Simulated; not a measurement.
# C₇H₇FO: geometry at several levels, part 2 of 2

Aim: geometry at several levels, for C₇H₇FO, with the cost of each level.

Gaussian bases. Earlier steps stand in the parts before.

## Step 4: Relaxation, HF/6-31G*

input.yaml reads:

```yaml
crystal:
  periodic: [false, false, false]
  atoms:
    - { symbol: O, position_ang: [2.73716981, -0.94225838, 0.39673138] }
    - { symbol: C, position_ang: [1.96450736, 0.15348183, -0.04836334] }
    - { symbol: C, position_ang: [0.4710001, -0.11423241, -0.05062287] }
    - { symbol: C, position_ang: [-0.04360713, -1.42304994, -0.03440382] }
    - { symbol: C, position_ang: [-1.42695432, -1.66012223, -0.04238274] }
    - { symbol: C, position_ang: [-2.32317225, -0.57996918, -0.07086656] }
    - { symbol: C, position_ang: [-1.83593828, 0.73652035, -0.08999609] }
    - { symbol: C, position_ang: [-0.45372913, 0.94417276, -0.08184602] }
    - { symbol: F, position_ang: [0.01963934, 2.21184706, -0.10363114] }
    - { symbol: H, position_ang: [2.4822292, -1.11471708, 1.32269458] }
    - { symbol: H, position_ang: [2.30116115, 0.3628223, -1.08802267] }
    - { symbol: H, position_ang: [2.16764671, 1.08790185, 0.52799473] }
    - { symbol: H, position_ang: [0.67606352, -2.25557208, -0.01093247] }
    - { symbol: H, position_ang: [-1.80659459, -2.69278441, -0.0290185] }
    - { symbol: H, position_ang: [-3.40925581, -0.75746805, -0.07749864] }
    - { symbol: H, position_ang: [-2.50780568, 1.60679761, -0.11034584] }
basis:
  gaussian: { orbitals: "6-31G*" }
hamiltonian:
  xc: hf
relax:
  f_tol: 0.004
  max_steps: 150
```

The run is started by

```bash
$ dft run input.yaml --threads 4 --pin off --max-ram 10240MiB --backend cpu --events-out ev --progress --plain --runs-dir out
```

The log of the run:

```text
Warning: RAYON_NUM_THREADS=4 ignored (pool sized by the plan → 4); use --threads N
The last accepted step is kept in <dir> (removed where the run ends without a failure and the disk answers)
Engine: dft, aarch64-unknown-linux-gnu
Functional definition: HF
  exchange = exact_x
  correlation = 0
1670 factors; integrals over basis functions are off by at most 4.5e-4 eV
mean field evaluation 1: about -12061.7567 eV, gradient 4.2e1 eV
mean field evaluation 2: about -12061.9121 eV, gradient 4.2e1 eV
mean field evaluation 4: about -12066.2812 eV, gradient 5.8e0 eV
mean field evaluation 8: about -12066.3761 eV, gradient 3.8e-4 eV
mean field -12066.37609724 eV, -443.4311426900 hartree, gradient 2.8e-5 eV, S^2 0.000000; 0 other end points of the search recorded, 0 dependent functions left out
the calculation of the forces begins
reference -12066.37609724 eV, -443.4311426900 hartree; 33, 33 occupied and 116, 116 virtual orbitals, 1670 factors
relax step   1: F+E_penalty+E_count = -12066.37609724 eV  Δ(F+E_penalty+E_count) = +0.000e0 eV  max|allowed force component| = 1.364e0 eV/Å  Δτ_max = 0.0000 Å  (37 SCF iters, accepted)
these checks for a lower state are left out or cut short: starts, cluster_reference, orbital_swaps, neighbouring_geometries, increment
1670 factors; integrals over basis functions are off by at most 4.1e-4 eV
mean field evaluation 16: about -12066.5630 eV, gradient 3.0e-3 eV
mean field -12066.56298320 eV, -443.4380106224 hartree, gradient 3.1e-5 eV, S^2 0.000000; 0 other end points of the search recorded, 0 dependent functions left out
the calculation of the forces begins
reference -12066.56298320 eV, -443.4380106224 hartree; 33, 33 occupied and 116, 116 virtual orbitals, 1670 factors
relax step   2: F+E_penalty+E_count = -12066.56298320 eV  Δ(F+E_penalty+E_count) = -1.869e-1 eV  max|allowed force component| = 3.687e-1 eV/Å  Δτ_max = 0.0521 Å  (37 SCF iters, accepted)
these checks for a lower state are left out or cut short: starts, cluster_reference, orbital_swaps, neighbouring_geometries, increment
1670 factors; integrals over basis functions are off by at most 4.0e-4 eV
mean field -12066.57243191 eV, -443.4383578562 hartree, gradient 3.0e-5 eV, S^2 0.000000; 0 other end points of the search recorded, 0 dependent functions left out
the calculation of the forces begins
reference -12066.57243191 eV, -443.4383578562 hartree; 33, 33 occupied and 116, 116 virtual orbitals, 1670 factors
relax step   3: F+E_penalty+E_count = -12066.57243191 eV  Δ(F+E_penalty+E_count) = -9.449e-3 eV  max|allowed force component| = 1.396e-1 eV/Å  Δτ_max = 0.0286 Å  (37 SCF iters, accepted)
these checks for a lower state are left out or cut short: starts, cluster_reference, orbital_swaps, neighbouring_geometries, increment
1670 factors; integrals over basis functions are off by at most 4.1e-4 eV
mean field evaluation 32: about -12066.5739 eV, gradient 3.0e-5 eV
mean field -12066.57394970 eV, -443.4384136338 hartree, gradient 3.0e-5 eV, S^2 0.000000; 0 other end points of the search recorded, 0 dependent functions left out
the calculation of the forces begins
reference -12066.57394970 eV, -443.4384136338 hartree; 33, 33 occupied and 116, 116 virtual orbitals, 1670 factors
relax step   4: F+E_penalty+E_count = -12066.57394970 eV  Δ(F+E_penalty+E_count) = -1.518e-3 eV  max|allowed force component| = 6.205e-2 eV/Å  Δτ_max = 0.0215 Å  (37 SCF iters, accepted)
these checks for a lower state are left out or cut short: starts, cluster_reference, orbital_swaps, neighbouring_geometries, increment
1670 factors; integrals over basis functions are off by at most 4.1e-4 eV
mean field -12066.57425217 eV, -443.4384247494 hartree, gradient 2.1e-5 eV, S^2 0.000000; 0 other end points of the search recorded, 0 dependent functions left out
the calculation of the forces begins
reference -12066.57425217 eV, -443.4384247494 hartree; 33, 33 occupied and 116, 116 virtual orbitals, 1670 factors
relax step   5: F+E_penalty+E_count = -12066.57425217 eV  Δ(F+E_penalty+E_count) = -3.025e-4 eV  max|allowed force component| = 2.034e-2 eV/Å  Δτ_max = 0.0051 Å  (29 SCF iters, accepted)
these checks for a lower state are left out or cut short: starts, cluster_reference, orbital_swaps, neighbouring_geometries, increment
1670 factors; integrals over basis functions are off by at most 4.1e-4 eV
mean field -12066.57433908 eV, -443.4384279435 hartree, gradient 2.0e-5 eV, S^2 0.000000; 0 other end points of the search recorded, 0 dependent functions left out
the calculation of the forces begins
reference -12066.57433908 eV, -443.4384279435 hartree; 33, 33 occupied and 116, 116 virtual orbitals, 1670 factors
relax step   6: F+E_penalty+E_count = -12066.57433908 eV  Δ(F+E_penalty+E_count) = -8.691e-5 eV  max|allowed force component| = 3.888e-2 eV/Å  Δτ_max = 0.0150 Å  (28 SCF iters, accepted)
these checks for a lower state are left out or cut short: starts, cluster_reference, orbital_swaps, neighbouring_geometries, increment
1670 factors; integrals over basis functions are off by at most 4.1e-4 eV
mean field -12066.57443466 eV, -443.4384314557 hartree, gradient 1.8e-5 eV, S^2 0.000000; 0 other end points of the search recorded, 0 dependent functions left out
the calculation of the forces begins
reference -12066.57443466 eV, -443.4384314557 hartree; 33, 33 occupied and 116, 116 virtual orbitals, 1670 factors
relax step   7: F+E_penalty+E_count = -12066.57443466 eV  Δ(F+E_penalty+E_count) = -9.557e-5 eV  max|allowed force component| = 1.097e-2 eV/Å  Δτ_max = 0.0056 Å  (29 SCF iters, accepted)
these checks for a lower state are left out or cut short: starts, cluster_reference, orbital_swaps, neighbouring_geometries, increment
1670 factors; integrals over basis functions are off by at most 4.1e-4 eV
mean field -12066.57445678 eV, -443.4384322687 hartree, gradient 1.1e-5 eV, S^2 0.000000; 0 other end points of the search recorded, 0 dependent functions left out
the calculation of the forces begins
reference -12066.57445678 eV, -443.4384322687 hartree; 33, 33 occupied and 116, 116 virtual orbitals, 1670 factors
relax step   8: F+E_penalty+E_count = -12066.57445678 eV  Δ(F+E_penalty+E_count) = -2.212e-5 eV  max|allowed force component| = 5.349e-3 eV/Å  Δτ_max = 0.0044 Å  (30 SCF iters, accepted)
these checks for a lower state are left out or cut short: starts, cluster_reference, orbital_swaps, neighbouring_geometries, increment
1670 factors; integrals over basis functions are off by at most 4.1e-4 eV
mean field -12066.57447531 eV, -443.4384329499 hartree, gradient 1.5e-5 eV, S^2 0.000000; 0 other end points of the search recorded, 0 dependent functions left out
the calculation of the forces begins
reference -12066.57447531 eV, -443.4384329499 hartree; 33, 33 occupied and 116, 116 virtual orbitals, 1670 factors
relax step   9: F+E_penalty+E_count = -12066.57447531 eV  Δ(F+E_penalty+E_count) = -1.854e-5 eV  max|allowed force component| = 1.075e-2 eV/Å  Δτ_max = 0.0053 Å  (28 SCF iters, accepted)
these checks for a lower state are left out or cut short: starts, cluster_reference, orbital_swaps, neighbouring_geometries, increment
1670 factors; integrals over basis functions are off by at most 4.1e-4 eV
mean field evaluation 64: about -12066.5731 eV, gradient 5.9e-1 eV
mean field -12066.57450311 eV, -443.4384339713 hartree, gradient 1.1e-5 eV, S^2 0.000000; 0 other end points of the search recorded, 0 dependent functions left out
the calculation of the forces begins
reference -12066.57450311 eV, -443.4384339713 hartree; 33, 33 occupied and 116, 116 virtual orbitals, 1670 factors
relax step  10: F+E_penalty+E_count = -12066.57450311 eV  Δ(F+E_penalty+E_count) = -2.780e-5 eV  max|allowed force component| = 1.364e-2 eV/Å  Δτ_max = 0.0119 Å  (30 SCF iters, accepted)
these checks for a lower state are left out or cut short: starts, cluster_reference, orbital_swaps, neighbouring_geometries, increment
1670 factors; integrals over basis functions are off by at most 4.1e-4 eV
mean field -12066.57451737 eV, -443.4384344953 hartree, gradient 1.1e-5 eV, S^2 0.000000; 0 other end points of the search recorded, 0 dependent functions left out
the calculation of the forces begins
reference -12066.57451737 eV, -443.4384344953 hartree; 33, 33 occupied and 116, 116 virtual orbitals, 1670 factors
relax step  11: F+E_penalty+E_count = -12066.57451737 eV  Δ(F+E_penalty+E_count) = -1.426e-5 eV  max|allowed force component| = 1.168e-2 eV/Å  Δτ_max = 0.0121 Å  (30 SCF iters, accepted)
these checks for a lower state are left out or cut short: starts, cluster_reference, orbital_swaps, neighbouring_geometries, increment
1670 factors; integrals over basis functions are off by at most 4.1e-4 eV
mean field -12066.57452568 eV, -443.4384348009 hartree, gradient 2.0e-5 eV, S^2 0.000000; 0 other end points of the search recorded, 0 dependent functions left out
the calculation of the forces begins
reference -12066.57452568 eV, -443.4384348009 hartree; 33, 33 occupied and 116, 116 virtual orbitals, 1670 factors
relax step  12: F+E_penalty+E_count = -12066.57452568 eV  Δ(F+E_penalty+E_count) = -8.316e-6 eV  max|allowed force component| = 7.093e-3 eV/Å  Δτ_max = 0.0017 Å  (27 SCF iters, accepted)
these checks for a lower state are left out or cut short: starts, cluster_reference, orbital_swaps, neighbouring_geometries, increment
1670 factors; integrals over basis functions are off by at most 4.1e-4 eV
mean field -12066.57452802 eV, -443.4384348869 hartree, gradient 1.8e-5 eV, S^2 0.000000; 0 other end points of the search recorded, 0 dependent functions left out
the calculation of the forces begins
reference -12066.57452802 eV, -443.4384348869 hartree; 33, 33 occupied and 116, 116 virtual orbitals, 1670 factors
relax step  13: F+E_penalty+E_count = -12066.57452802 eV  Δ(F+E_penalty+E_count) = -2.341e-6 eV  max|allowed force component| = 2.830e-3 eV/Å  Δτ_max = 0.0015 Å  (27 SCF iters, accepted)
1670 factors; integrals over basis functions are off by at most 4.1e-4 eV
mean field evaluation 96: about -12066.5745 eV, gradient 3.2e-4 eV
mean field -12066.57452802 eV, -443.4384348869 hartree, gradient 1.8e-5 eV, S^2 0.000000; 1 other end points of the search recorded, 0 dependent functions left out
the calculation of the forces begins
reference -12066.57452802 eV, -443.4384348869 hartree; 33, 33 occupied and 116, 116 virtual orbitals, 1670 factors
Total energy: -12066.57452802 eV, -443.4384348869 hartree
Atom 0 at     2.700459    -0.918277     0.440110 Å, force    -0.001252     0.001357     0.001234 eV/Å
Atom 1 at     1.947447     0.148912    -0.064420 Å, force     0.002735    -0.000750    -0.000240 eV/Å
Atom 2 at     0.455858    -0.125265    -0.055862 Å, force    -0.001306    -0.000053     0.001404 eV/Å
Atom 3 at    -0.057843    -1.415719    -0.055590 Å, force     0.000582     0.000755     0.000504 eV/Å
Atom 4 at    -1.425208    -1.643487    -0.060668 Å, force    -0.000241     0.000276    -0.002390 eV/Å
Atom 5 at    -2.305654    -0.574459    -0.069913 Å, force    -0.000079     0.000033    -0.002622 eV/Å
Atom 6 at    -1.819010     0.722502    -0.075289 Å, force     0.000012    -0.000502     0.002830 eV/Å
Atom 7 at    -0.455839     0.914680    -0.069400 Å, force     0.000067     0.000422    -0.002811 eV/Å
Atom 8 at     0.008445     2.167692    -0.077407 Å, force    -0.000393    -0.000694     0.000662 eV/Å
Atom 9 at     2.528466    -1.011392     1.367467 Å, force     0.000427    -0.000344    -0.001242 eV/Å
Atom 10 at     2.288729     0.297097    -1.081145 Å, force    -0.000747     0.000075     0.000701 eV/Å
Atom 11 at     2.157053     1.063739     0.479027 Å, force    -0.000165    -0.000441    -0.000544 eV/Å
Atom 12 at     0.627496    -2.242316    -0.050883 Å, force    -0.000405    -0.000277     0.000164 eV/Å
Atom 13 at    -1.799551    -2.651077    -0.059774 Å, force     0.000303    -0.000009     0.001440 eV/Å
Atom 14 at    -3.366990    -0.744707    -0.074262 Å, force     0.000159     0.000003     0.001093 eV/Å
Atom 15 at    -2.471499     1.575446    -0.082500 Å, force     0.000302     0.000148    -0.000182 eV/Å
Dipole moment:    -0.304840    -0.123566     0.205134 e Å
```

Wall time 32 s (4 threads of Arm Neoverse V1, shared host); peak memory 0.43 GiB.

The steps of the relaxation:

| step | energy from step 1 (eV) | largest force component (eV/Å) |
| --- | --- | --- |
| 1 | 0.0000 | 1.3642 |
| 2 | -0.1869 | 0.3687 |
| 3 | -0.1963 | 0.1396 |
| 4 | -0.1979 | 0.0621 |
| 5 | -0.1982 | 0.0203 |
| 6 | -0.1982 | 0.0389 |
| 7 | -0.1983 | 0.0110 |
| 8 | -0.1984 | 0.0053 |
| 9 | -0.1984 | 0.0107 |
| 10 | -0.1984 | 0.0136 |
| 11 | -0.1984 | 0.0117 |
| 12 | -0.1984 | 0.0071 |
| 13 | -0.1984 | 0.0028 |

Step 1 is the start.

Before: Bond lengths (14 of 16 bonds, heavy atoms first): O1–C2 1.413 Å, C2–C3 1.517 Å, C3–C4 1.406 Å, C4–C5 1.404 Å, C5–C6 1.404 Å, C6–C7 1.404 Å, C3–C8 1.406 Å, C7–C8 1.398 Å, C8–F9 1.353 Å, O1–H10 0.976 Å, C2–H11 1.113 Å, C2–H12 1.117 Å, C4–H13 1.101 Å, C5–H14 1.100 Å. Angles (14 of 25 angles, heavy atoms first): O1–C2–C3 113.7°, C2–C3–C4 121.6°, C2–C3–C8 121.0°, C4–C3–C8 117.4°, C3–C4–C5 121.2°, C4–C5–C6 120.0°, C5–C6–C7 120.0°, C6–C7–C8 118.8°, C3–C8–C7 122.6°, C3–C8–F9 118.4°, C7–C8–F9 119.0°, O1–C2–H11 106.0°, O1–C2–H12 112.8°, C3–C2–H11 109.2°.

After: Bond lengths (14 of 16 bonds, heavy atoms first): O1–C2 1.400 Å, C2–C3 1.517 Å, C3–C4 1.389 Å, C4–C5 1.386 Å, C5–C6 1.385 Å, C6–C7 1.385 Å, C3–C8 1.383 Å, C7–C8 1.377 Å, C8–F9 1.336 Å, O1–H10 0.948 Å, C2–H11 1.083 Å, C2–H12 1.085 Å, C4–H13 1.074 Å, C5–H14 1.075 Å. Angles (14 of 25 angles, heavy atoms first): O1–C2–C3 112.9°, C2–C3–C4 122.1°, C2–C3–C8 120.8°, C4–C3–C8 117.1°, C3–C4–C5 121.2°, C4–C5–C6 120.0°, C5–C6–C7 120.0°, C6–C7–C8 118.6°, C3–C8–C7 123.2°, C3–C8–F9 118.4°, C7–C8–F9 118.4°, O1–C2–H11 105.9°, O1–C2–H12 111.0°, C3–C2–H11 109.9°.

## Step 5: Relaxation, LDA/def2-SVP

input.yaml: that of step 4 with these lines changed.

```diff
@@ -20,5 +20,5 @@
 basis:
-  gaussian: { orbitals: "6-31G*" }
+  gaussian: { orbitals: def2-SVP }
 hamiltonian:
-  xc: hf
+  xc: lda
 relax:
```

The run is started by

```bash
$ dft run input.yaml --threads 4 --pin off --max-ram 10240MiB --backend cpu --events-out ev --progress --plain --runs-dir out
```

The log of the run (excerpt; [...] marks lines left out):

```text
Warning: RAYON_NUM_THREADS=4 ignored (pool sized by the plan → 4); use --threads N
[...]
Functional definition: SPW92
[...]
1803 factors; their error is unknown
[...]
mean field -12028.15190542 eV, -442.0264295500 hartree, gradient 2.8e-5 eV, S^2 0.000000; 0 other end points of the search recorded, 0 dependent functions left out
[...]
reference -12028.15193769 eV, -442.0264307359 hartree; 33, 33 occupied and 128, 128 virtual orbitals, 1803 factors
[...]
Atom 11 at     2.140241     1.079160     0.563745 Å, force    -0.000120     0.000030    -0.000330 eV/Å
Atom 12 at     0.700571    -2.235036     0.010299 Å, force    -0.000360     0.000128     0.000712 eV/Å
Atom 13 at    -1.787777    -2.684667    -0.002779 Å, force     0.000200    -0.000047     0.001487 eV/Å
Atom 14 at    -3.386817    -0.757921    -0.074507 Å, force    -0.000003    -0.000082     0.000061 eV/Å
Atom 15 at    -2.490441     1.603688    -0.130131 Å, force     0.000050    -0.000063    -0.000066 eV/Å
Dipole moment:    -0.211183    -0.082162     0.200694 e Å
```

Wall time 15 s (4 threads of Arm Neoverse V1, shared host); peak memory 0.23 GiB.

The steps of the relaxation:

| step | energy from step 1 (eV) | largest force component (eV/Å) |
| --- | --- | --- |
| 1 | 0.0000 | 0.8351 |
| 2 | -0.0379 | 0.3946 |
| 3 | -0.0437 | 0.0754 |
| 4 | -0.0440 | 0.0172 |
| 5 | -0.0442 | 0.0210 |
| 6 | -0.0442 | 0.0178 |
| 7 | -0.0443 | 0.0078 |
| 8 | -0.0443 | 0.0035 |

Step 1 is the start.

Before: Bond lengths (14 of 16 bonds, heavy atoms first): O1–C2 1.413 Å, C2–C3 1.517 Å, C3–C4 1.406 Å, C4–C5 1.404 Å, C5–C6 1.404 Å, C6–C7 1.404 Å, C3–C8 1.406 Å, C7–C8 1.398 Å, C8–F9 1.353 Å, O1–H10 0.976 Å, C2–H11 1.113 Å, C2–H12 1.117 Å, C4–H13 1.101 Å, C5–H14 1.100 Å. Angles (14 of 25 angles, heavy atoms first): O1–C2–C3 113.7°, C2–C3–C4 121.6°, C2–C3–C8 121.0°, C4–C3–C8 117.4°, C3–C4–C5 121.2°, C4–C5–C6 120.0°, C5–C6–C7 120.0°, C6–C7–C8 118.8°, C3–C8–C7 122.6°, C3–C8–F9 118.4°, C7–C8–F9 119.0°, O1–C2–H11 106.0°, O1–C2–H12 112.8°, C3–C2–H11 109.2°.

After: Bond lengths (14 of 16 bonds, heavy atoms first): O1–C2 1.391 Å, C2–C3 1.498 Å, C3–C4 1.395 Å, C4–C5 1.394 Å, C5–C6 1.394 Å, C6–C7 1.395 Å, C3–C8 1.395 Å, C7–C8 1.387 Å, C8–F9 1.333 Å, O1–H10 0.977 Å, C2–H11 1.116 Å, C2–H12 1.122 Å, C4–H13 1.105 Å, C5–H14 1.103 Å. Angles (14 of 25 angles, heavy atoms first): O1–C2–C3 113.4°, C2–C3–C4 121.3°, C2–C3–C8 120.8°, C4–C3–C8 117.8°, C3–C4–C5 121.0°, C4–C5–C6 119.9°, C5–C6–C7 120.1°, C6–C7–C8 118.9°, C3–C8–C7 122.3°, C3–C8–F9 118.1°, C7–C8–F9 119.6°, O1–C2–H11 106.6°, O1–C2–H12 113.5°, C3–C2–H11 109.2°.

## Step 6: Relaxation, PBE-D4/def2-SVP

input.yaml: that of step 5 with these lines changed.

```diff
@@ -22,3 +22,4 @@
 hamiltonian:
-  xc: lda
+  xc: pbe
+  dispersion: d4
 relax:
```

The run is started by

```bash
$ dft run input.yaml --threads 4 --pin off --max-ram 10240MiB --backend cpu --events-out ev --progress --plain --runs-dir out
```

The log of the run (excerpt; [...] marks lines left out):

```text
Warning: RAYON_NUM_THREADS=4 ignored (pool sized by the plan → 4); use --threads N
[...]
[... 1 set-up line as earlier in the session ...]
[...]
1803 factors; their error is unknown
[...]
mean field -12113.57859574 eV, -445.1658025149 hartree, gradient 2.9e-5 eV, S^2 0.000000; 0 other end points of the search recorded, 0 dependent functions left out
[...]
reference -12113.57863015 eV, -445.1658037797 hartree; 33, 33 occupied and 128, 128 virtual orbitals, 1803 factors
[...]
Atom 11 at     2.166472     1.080736     0.545907 Å, force    -0.000125    -0.000098    -0.000111 eV/Å
Atom 12 at     0.676243    -2.254466    -0.003363 Å, force    -0.000169     0.000056     0.000156 eV/Å
Atom 13 at    -1.807164    -2.692260    -0.021216 Å, force     0.000098     0.000098     0.000097 eV/Å
Atom 14 at    -3.409411    -0.757386    -0.078935 Å, force     0.000097     0.000053    -0.000189 eV/Å
Atom 15 at    -2.507996     1.606769    -0.120129 Å, force     0.000076    -0.000106     0.000262 eV/Å
Dipole moment:    -0.209090    -0.086528     0.195816 e Å
```

It took 21 s on 4 threads of Arm Neoverse V1, shared host; peak memory 0.23 GiB.

The steps of the relaxation:

| step | energy from step 1 (eV) | largest force component (eV/Å) |
| --- | --- | --- |
| 1 | 0.0000 | 0.0115 |
| 2 | 0.0000 | 0.0072 |
| 3 | -0.0001 | 0.0036 |
| 4 | -0.0001 | 0.0062 |
| 5 | -0.0001 | 0.0075 |
| 6 | -0.0001 | 0.0059 |
| 7 | -0.0001 | 0.0013 |

Step 1 is the start.

Before: Bond lengths (14 of 16 bonds, heavy atoms first): O1–C2 1.413 Å, C2–C3 1.517 Å, C3–C4 1.406 Å, C4–C5 1.404 Å, C5–C6 1.404 Å, C6–C7 1.404 Å, C3–C8 1.406 Å, C7–C8 1.398 Å, C8–F9 1.353 Å, O1–H10 0.976 Å, C2–H11 1.113 Å, C2–H12 1.117 Å, C4–H13 1.101 Å, C5–H14 1.100 Å. Angles (14 of 25 angles, heavy atoms first): O1–C2–C3 113.7°, C2–C3–C4 121.6°, C2–C3–C8 121.0°, C4–C3–C8 117.4°, C3–C4–C5 121.2°, C4–C5–C6 120.0°, C5–C6–C7 120.0°, C6–C7–C8 118.8°, C3–C8–C7 122.6°, C3–C8–F9 118.4°, C7–C8–F9 119.0°, O1–C2–H11 106.0°, O1–C2–H12 112.8°, C3–C2–H11 109.2°.

After: Bond lengths (14 of 16 bonds, heavy atoms first): O1–C2 1.413 Å, C2–C3 1.517 Å, C3–C4 1.406 Å, C4–C5 1.403 Å, C5–C6 1.404 Å, C6–C7 1.404 Å, C3–C8 1.406 Å, C7–C8 1.398 Å, C8–F9 1.353 Å, O1–H10 0.976 Å, C2–H11 1.113 Å, C2–H12 1.117 Å, C4–H13 1.101 Å, C5–H14 1.100 Å. Angles (14 of 25 angles, heavy atoms first): O1–C2–C3 113.7°, C2–C3–C4 121.7°, C2–C3–C8 120.9°, C4–C3–C8 117.4°, C3–C4–C5 121.2°, C4–C5–C6 120.0°, C5–C6–C7 120.0°, C6–C7–C8 118.8°, C3–C8–C7 122.6°, C3–C8–F9 118.4°, C7–C8–F9 119.1°, O1–C2–H11 106.0°, O1–C2–H12 112.7°, C3–C2–H11 109.3°.

## Step 7: The levels compared

| level | O1–C2 (Å) | C2–C3 (Å) | C3–C4 (Å) | rotational constants (MHz) | dipole (D) | CPU time |
| --- | --- | --- | --- | --- | --- | --- |
| HF/STO-3G | 1.4354 | 1.5368 | 1.3891 | 2441.2, 1460, 944.27 | 1.36 | 52 s |
| HF/6-31G* | 1.4002 | 1.5166 | 1.3889 | 2507, 1486.4, 949.28 | 1.86 | 2 min |
| LDA/def2-SVP | 1.3914 | 1.4977 | 1.3946 | 2470.9, 1498.9, 945.79 | 1.45 | 56 s |
| PBE-D4/def2-SVP | 1.4129 | 1.5172 | 1.4063 | 2430.4, 1461.6, 925.79 | 1.44 | 81 s |

Constants are for the commonest isotopes at the equilibrium geometry; times are CPU times of the relaxations.

## Step 8: Summary of results

The summary covers parts 1 to 2.

```
                quantity    value
O1–C2 at PBE-D4/def2-SVP  1.413 Å
C2–C3 at PBE-D4/def2-SVP  1.517 Å
C3–C4 at PBE-D4/def2-SVP  1.406 Å
```

What this shows: The O–C distance spreads over 0.044 Å, from LDA/def2-SVP (shortest) to HF/STO-3G.
